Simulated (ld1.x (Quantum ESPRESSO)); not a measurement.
**Zn: generating and testing an ultrasoft potential**

Aim: build the potential from the settings below, then test how well it stands in for the atom: other configurations, scattering, ghost states and the plane-wave cutoff that it needs.

Program: ld1.x (Quantum ESPRESSO) 7.5. Reference atom: PBE, scalar-relativistic, spherical and spin-unpolarised. All values are calculated.

## (1) The atom and the settings

The settings as typed:

- element: zinc (Zn, Z = 30)
- type: ultrasoft
- frozen core: [Ne]
- valence charge: 20
- reference configuration: 3s2 3p6 3d10 4s2 4p0
- partial waves: 3s (bound): rcut 0.95, rcutus 1.25 bohr; 4s (bound): rcut 0.95, rcutus 1.25 bohr; 3p (bound): rcut 1.25, rcutus 1.35 bohr; 4p (bound, empty): rcut 1.25, rcutus 1.35 bohr; 3d (bound): rcut 1.20, rcutus 1.40 bohr; 3d channel at 0.2 Ry: rcut 1.20, rcutus 1.40 bohr
- local potential: all-electron potential smoothed inside 1.25 bohr (lloc = -1)
- core correction: not asked for
- augmentation charge: PSQ, radius 0.75 bohr

An earlier all-electron run gives the scale for the radii.

All-electron outer shells of the reference configuration (PBE, scalar-relativistic, ld1.x):

| shell | level (eV) | outermost node (bohr) | outermost maximum (bohr) |
| --- | --- | --- | --- |
| 2s | -1158.33 | 0.07 | 0.19 |
| 2p | -1004.03 | – | 0.15 |
| 3s | -129.23 | 0.28 | 0.59 |
| 3p | -83.40 | 0.25 | 0.59 |
| 3d | -10.14 | – | 0.57 |
| 4s | -5.98 | 0.85 | 2.09 |
| 4p | -1.12 | 0.92 | 3.08 |

## (2) The generation run

Input file Zn.in:

```
 &input
   title='Zn', zed=30., rel=1, dft='PBE', iswitch=3,
   config='[Ar] 3d10 4s2 4p0',
   nld=3, rlderiv=1.55, eminld=-11.0, emaxld=5.0, deld=0.04
 /
 &inputp
   pseudotype=3, tm=.true., lloc=-1, rcloc=1.25,
   nlcc=.false.,
   which_augfun='PSQ', rmatch_augfun=0.75,
   file_pseudopw='Zn.UPF', file_wfcaegen='ae.wfc', file_wfcncgen='nc.wfc', file_beta='beta', file_chi='chi', file_wfcusgen='us.wfc'
 /
6
3S  1  0   2.00   0.00  0.95  1.25  0.0
4S  2  0   2.00   0.00  0.95  1.25  0.0
3P  2  1   6.00   0.00  1.25  1.35  0.0
4P  3  1   0.00   0.00  1.25  1.35  0.0
3D  3  2  10.00   0.00  1.20  1.40  0.0
3D  3  2   0.00   0.20  1.20  1.40  0.0
 &test
   configts(1)='3s2 3p6 3d10 4s2 4p0'
 /
```

The run is started by

```
ld1.x < Zn.in > Zn.out
```

What the program wrote to Zn.out (without the banner and most projector matrices):

```text
     Program LD1 v.7.5
     --------------------------- All-electron run ----------------------------

     Zn
     scalar relativistic calculation

     atomic number is 30.00
     dft =PBE   lsd =0 sic =0 latt =0  beta=0.20 tr2=1.0E-14
     Exchange-correlation= PBE
                           (   1   4   3   4   0   0   0)
     mesh =1201 r(mesh) =  99.36527 a.u. xmin = -7.00 dx = 0.01250
     1 Ry =  13.60569312 eV, c = 137.03599908

     n l     nl                  e(Ry)          e(Ha)          e(eV)
     1 0     1S 1( 2.00)      -700.1289      -350.0645     -9525.7391
     2 0     2S 1( 2.00)       -85.1358       -42.5679     -1158.3320
     2 1     2P 1( 6.00)       -73.7947       -36.8974     -1004.0284
     3 0     3S 1( 2.00)        -9.4984        -4.7492      -129.2320
     3 1     3P 1( 6.00)        -6.1299        -3.0650       -83.4022
     3 2     3D 1(10.00)        -0.7453        -0.3726       -10.1401
     4 0     4S 1( 2.00)        -0.4394        -0.2197        -5.9784
     4 1     4P 1( 0.00)        -0.0820        -0.0410        -1.1157

     final scf error:  2.0E-15 reached in  27 iterations

     Etot =   -3592.040867 Ry,   -1796.020433 Ha,  -48872.205716 eV

     Ekin =    3649.231452 Ry,    1824.615726 Ha,   49650.323265 eV
     Encl =   -8655.752198 Ry,   -4327.876099 Ha, -117767.508157 eV
     Eh   =    1557.506062 Ry,     778.753031 Ha,   21190.949512 eV
     Exc  =    -143.026182 Ry,     -71.513091 Ha,   -1945.970336 eV

     normalization and overlap integrals

     s(1S/1S) =  1.000000  <r> =   0.0503  <r2> =    0.0034  r(max) =   0.0329
     s(2S/2S) =  1.000000  <r> =   0.2262  <r2> =    0.0604  r(max) =   0.1894
     s(2P/2P) =  1.000000  <r> =   0.1983  <r2> =    0.0482  r(max) =   0.1513
     s(3S/3S) =  1.000000  <r> =   0.6810  <r2> =    0.5360  r(max) =   0.5908
     s(3P/3P) =  1.000000  <r> =   0.7133  <r2> =    0.6015  r(max) =   0.5908
     s(3D/3D) =  1.000000  <r> =   0.9115  <r2> =    1.1324  r(max) =   0.5691
     s(4S/4S) =  1.000000  <r> =   2.6547  <r2> =    8.2934  r(max) =   2.0882
     s(4P/4P) =  1.000000  <r> =   4.3426  <r2> =   23.2889  r(max) =   3.0765

     ------------------------ End of All-electron run ------------------------

     --------------------- Generating US pseudopotential ---------------------

      Generating local potential from pseudized AE potential:
      Matching radius rcloc =   1.2500

      Local pseudo, rcloc= 1.251 Estimated cut-off energy=    15.94 Ry
      Wfc-us  3S rcutus= 1.251  Estimated cut-off energy=    35.41 Ry
      Wfc-us  4S rcutus= 1.251  Estimated cut-off energy=    72.98 Ry
      Wfc-us  3P rcutus= 1.348  Estimated cut-off energy=    47.29 Ry
      Wfc-us  4P rcutus= 1.348  Estimated cut-off energy=    89.58 Ry
      Wfc-us  3D rcutus= 1.417  Estimated cut-off energy=    58.20 Ry
      Wfc-us  3D rcutus= 1.417  Estimated cut-off energy=    78.96 Ry

     Q pseudized with Bessel functions
     Expected ecutrho=     660.4315 due to l1=  2   l2=  2

     ------------------- End of pseudopotential generation -------------------

     [... the all-electron block is printed once more ...]


     Computing logarithmic derivative in   1.55671
     Computing logarithmic derivative in   1.55671
     Computing the partial wave expansion
     R is outside the sphere for l=    0 j= 0.00
     R is outside the sphere for l=    0 j= 0.00
     R is outside the sphere for l=    1 j= 0.00
     R is outside the sphere for l=    1 j= 0.00
     R is outside the sphere for l=    2 j= 0.00
     R is outside the sphere for l=    2 j= 0.00

     ---------------------- Testing the pseudopotential ----------------------

     Zn
     scalar relativistic calculation

     atomic number is 30.00   valence charge is 20.00
     dft =PBE   lsd =0 sic =0 latt =0  beta=0.20 tr2=1.0E-14
     mesh =1201 r(mesh) =  99.36527 xmin = -7.00 dx = 0.01250

     n l     nl             e AE (Ry)        e PS (Ry)    De AE-PS (Ry)
     1 0     3S   1( 2.00)       -9.49837       -9.49833       -0.00004
     2 1     3P   1( 6.00)       -6.12995       -6.12991       -0.00004
     3 2     3D   1(10.00)       -0.74529       -0.74526       -0.00003
     2 0     4S   1( 2.00)       -0.43941       -0.43940       -0.00001
     3 1     4P   1( 0.00)       -0.08200       -0.08200       -0.00001

     eps = 8.6E-15  iter =  9

     Etot =   -3592.040867 Ry,   -1796.020433 Ha,  -48872.205716 eV
     Etotps =  -452.286485 Ry,    -226.143243 Ha,   -6153.671123 eV

     Ekin =      81.346368 Ry,      40.673184 Ha,    1106.773725 eV
     Encl =    -945.651079 Ry,    -472.825540 Ha,  -12866.238386 eV
     Ehrt =     400.820969 Ry,     200.410485 Ha,    5453.447104 eV
     Ecxc =     -41.484989 Ry,     -20.742495 Ha,    -564.432033 eV
     Epseu=      52.682246 Ry,      26.341123 Ha,     716.778467 eV

     ---------------------- End of pseudopotential test ----------------------
```

Run time: 2 s. Hardware: 1 thread of Neoverse-V1, shared host. (Generation and the later configuration tests together.)

All-electron and pseudo partial waves u(r) = r·R(r), from the program's wave files:

| r (bohr) | 3s AE | 3s PS | 4p AE | 4p PS |
| --- | --- | --- | --- | --- |
| 0.070 | -0.0691 | 0.2533 | -0.0715 | 0.0182 |
| 0.140 | -0.7060 | 0.4952 | -0.0881 | 0.0696 |
| 0.210 | -0.5262 | 0.7151 | -0.0352 | 0.1454 |
| 0.280 | 0.0276 | 0.9040 | 0.0375 | 0.2326 |
| 0.350 | 0.5890 | 1.0548 | 0.0994 | 0.3166 |
| 0.420 | 1.0051 | 1.1631 | 0.1393 | 0.3834 |
| 0.490 | 1.2491 | 1.2270 | 0.1564 | 0.4227 |
| 0.560 | 1.3470 | 1.2476 | 0.1543 | 0.4286 |
| 0.630 | 1.3401 | 1.2283 | 0.1380 | 0.4013 |
| 0.700 | 1.2664 | 1.1747 | 0.1118 | 0.3454 |
| 0.770 | 1.1560 | 1.0942 | 0.0794 | 0.2698 |
| 0.840 | 1.0293 | 0.9946 | 0.0435 | 0.1846 |
| 0.910 | 0.9000 | 0.8844 | 0.0061 | 0.0997 |
| 0.980 | 0.7762 | 0.7713 | -0.0315 | 0.0226 |
| 1.050 | 0.6623 | 0.6617 | -0.0684 | -0.0424 |
| 1.120 | 0.5605 | 0.5608 | -0.1040 | -0.0944 |
| 1.190 | 0.4712 | 0.4712 | -0.1380 | -0.1358 |
| 1.260 | 0.3940 | 0.3940 | -0.1702 | -0.1700 |
| 1.330 | 0.3279 | 0.3279 | -0.2004 | -0.2004 |
| 1.400 | 0.2719 | 0.2719 | -0.2286 | -0.2286 |
| 1.470 | 0.2249 | 0.2249 | -0.2549 | -0.2549 |
| 1.540 | 0.1855 | 0.1855 | -0.2792 | -0.2792 |
| 1.610 | 0.1526 | 0.1526 | -0.3018 | -0.3018 |
| 1.680 | 0.1254 | 0.1254 | -0.3225 | -0.3225 |
| 1.750 | 0.1028 | 0.1028 | -0.3416 | -0.3416 |
| 1.820 | 0.0841 | 0.0841 | -0.3591 | -0.3591 |

(Continued in part 2 of 2.)
